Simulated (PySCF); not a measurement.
**GaBr (SMILES [Ga][Br]) at TPSSh/cc-pVDZ**

What is the vertical ionisation energy of GaBr at TPSSh/cc-pVDZ? The job is set up through a Python script.

The results are computed with PySCF 2.14.0.

### Step 1. The molecule

The species is GaBr (2 atoms), meant as a singlet with charge 0. As SMILES, `[Ga][Br]`. Geometry: relaxed at PBE0-D4/def2-TZVP.

Bond lengths: Ga1–Br2 2.374 Å.

### Step 2. A single-point energy at TPSSh/cc-pVDZ

run.py

```python
from pyscf import gto, dft

system = gto.M(
    atom=[
    ('Ga', (-0.000000, -0.000000, 0.013830)),
    ('Br', (0.000000, 0.000000, 2.388120)),
],
    max_memory=1860,
    verbose=3,
    basis='cc-pvdz',
)

calc0 = dft.RKS(system, xc='tpssh')
calc0.grids.level = 4
calc0.conv_tol = 1e-10
calc0.kernel()
if not calc0.converged:
    calc0 = calc0.newton().run(calc0.mo_coeff, calc0.mo_occ)

etot = calc0.e_tot
print('E = %.10f Eh' % etot)
```

Run with:

```sh
$ OMP_NUM_THREADS=1 python run.py
```

The program printed:

```text
converged SCF energy = -4498.90987329357
E = -4498.9098732936 Eh
```

Run time: 6 s. Hardware: 1 thread of Arm Neoverse V1, shared host; peak memory 0.27 GiB.

### Step 3. The doublet cation

job.py

```python
from pyscf import gto, dft

system = gto.M(
    atom=[
    ('Ga', (-0.000000, -0.000000, 0.013830)),
    ('Br', (0.000000, 0.000000, 2.388120)),
],
    verbose=3,
    spin=1,
    charge=1,
    basis='cc-pvdz',
    max_memory=1860,
)

mf = dft.UKS(system)
mf.xc = 'tpssh'
mf.conv_tol = 1e-10
mf.grids.level = 4
mf.kernel()
if not mf.converged:
    mf = mf.newton().run(mf.mo_coeff, mf.mo_occ)

energy = mf.e_tot
print('E(%s) = %.9f' % ('TPSSH', energy))
```

Run with:

```sh
$ OMP_NUM_THREADS=1 python job.py
```

The program printed:

```text
WARN: HOMO -0.25042597582376 >= LUMO -0.250425975823764

WARN: HOMO -0.464258484360619 >= LUMO -0.464258484360618

converged SCF energy = -4498.56033782982  <S^2> = 0.75617141  2S+1 = 2.0061619
E(TPSSH) = -4498.560337830
```

It took 11 s on 1 thread of Arm Neoverse V1, shared host; peak memory 0.28 GiB.

### Step 4. Outcome

Level: TPSSh/cc-pVDZ.

| quantity | value |
| --- | --- |
| singlet GaBr: total energy | -4498.90987 Eh |
| singlet GaBr: dipole moment | 2.29 D |
| singlet GaBr: HOMO energy | -6.76 eV |
| singlet GaBr: LUMO energy | -2.09 eV |
| singlet GaBr: HOMO–LUMO gap | 4.67 eV |
| doublet cation: total energy | -4498.56034 Eh |
| doublet cation: HOMO energy (highest over α and β) | -13.92 eV |
| doublet cation: LUMO energy (lowest over α and β) | -12.28 eV |
| doublet cation: ⟨S²⟩ | 0.756 |
| vertical ionisation energy (to the doublet cation) | 9.511 eV |

In words: The vertical ionisation energy comes to 9.51 eV (918 kJ/mol). The negative HOMO energy of the first species, 6.76 eV, lies 2.75 eV below that difference.
